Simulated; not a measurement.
# AgIO4: the cost of one run

Program: an electronic-structure code. Level of theory: DFT PBEsol, scalar-relativistic, plane waves, PAW. These are calculated values, not measurements.

## Step 1: The starting structure

It takes space group I4_1/a (No. 88, tetragonal). The conventional cell has a = 5.379 Å, b = 5.379 Å, c = 12.037 Å, α = 90.00°, β = 90.00°, γ = 90.00°. Ag (site symmetry -4) has 8 O at 2.73 to 2.76 Å as nearest neighbours. I (site symmetry -4) has 4 O at 1.55 Å as nearest neighbours. Around O (site symmetry 1) lie 1 I at 1.55 Å.

As a file:

```xyz
12
Lattice="-2.6895 2.6895 6.0185 2.6895 -2.6895 6.0185 2.6895 2.6895 -6.0185" Properties=species:S:1:pos:R:3 pbc="T T T"
Ag    0.0000    0.0000    6.0185
Ag    2.6895    0.0000    3.0093
I     0.0000    2.6895    3.0093
I     0.0000    0.0000    0.0000
O     1.0758    2.0440    2.1065
O     0.6455    1.0758   -0.9028
O     1.6137    0.6455    8.1250
O     2.0440    1.6137    5.1157
O     4.3032    0.6455    0.9028
O    -0.6455    1.6137    3.9120
O    -1.6137    2.0440    6.9213
O     3.3350    1.0758   -2.1065
```

(A quick probe on a coarse mesh, which set the mesh and smearing, is not shown.)

## Step 3: A loose first relaxation

The input, input.yaml:

```yaml
crystal:
  lattice:
    - [-2.6895, 2.6895, 6.0185]
    - [2.6895, -2.6895, 6.0185]
    - [2.6895, 2.6895, -6.0185]
  atoms:
    - { symbol: Ag, position: [0.5, 0.5, 0.0] }
    - { symbol: Ag, position: [0.25, 0.75, 0.5] }
    - { symbol: I, position: [0.75, 0.25, 0.5] }
    - { symbol: I, position: [0.0, 0.0, 0.0] }
    - { symbol: O, position: [0.555, 0.375, 0.58] }
    - { symbol: O, position: [0.125, 0.045, 0.32] }
    - { symbol: O, position: [0.795, 0.975, 0.42] }
    - { symbol: O, position: [0.725, 0.805, 0.68] }
    - { symbol: O, position: [0.195, 0.875, 0.92] }
    - { symbol: O, position: [0.625, 0.205, 0.18] }
    - { symbol: O, position: [0.955, 0.275, 0.08] }
    - { symbol: O, position: [0.025, 0.445, 0.82] }
basis:
  ecutwfc: 420
kpoints:
  mp_grid: { grid: [4, 4, 4] }
hamiltonian:
  xc: pbesol
scf:
  occupations: { method: gaussian, width: 0.1 }
  lower_state_search: "off"
output:
  forces: true
  stress: true
  eigenvalues: true
relax:
  adjacent_minimum: "off"
  f_tol: 0.04
  max_steps: 70
  cell: { stress_tol: 0.4 }
```

Started as:

```sh
$ dft run input.yaml --threads 1 --pin off --max-ram 2560MiB --backend cpu --events-out ev --progress --plain --runs-dir out
```

What time and memory should one allow on 1 thread of Intel Xeon at 2.70GHz, shared host?

About 1.8 min, with a peak of 0.57 GiB.
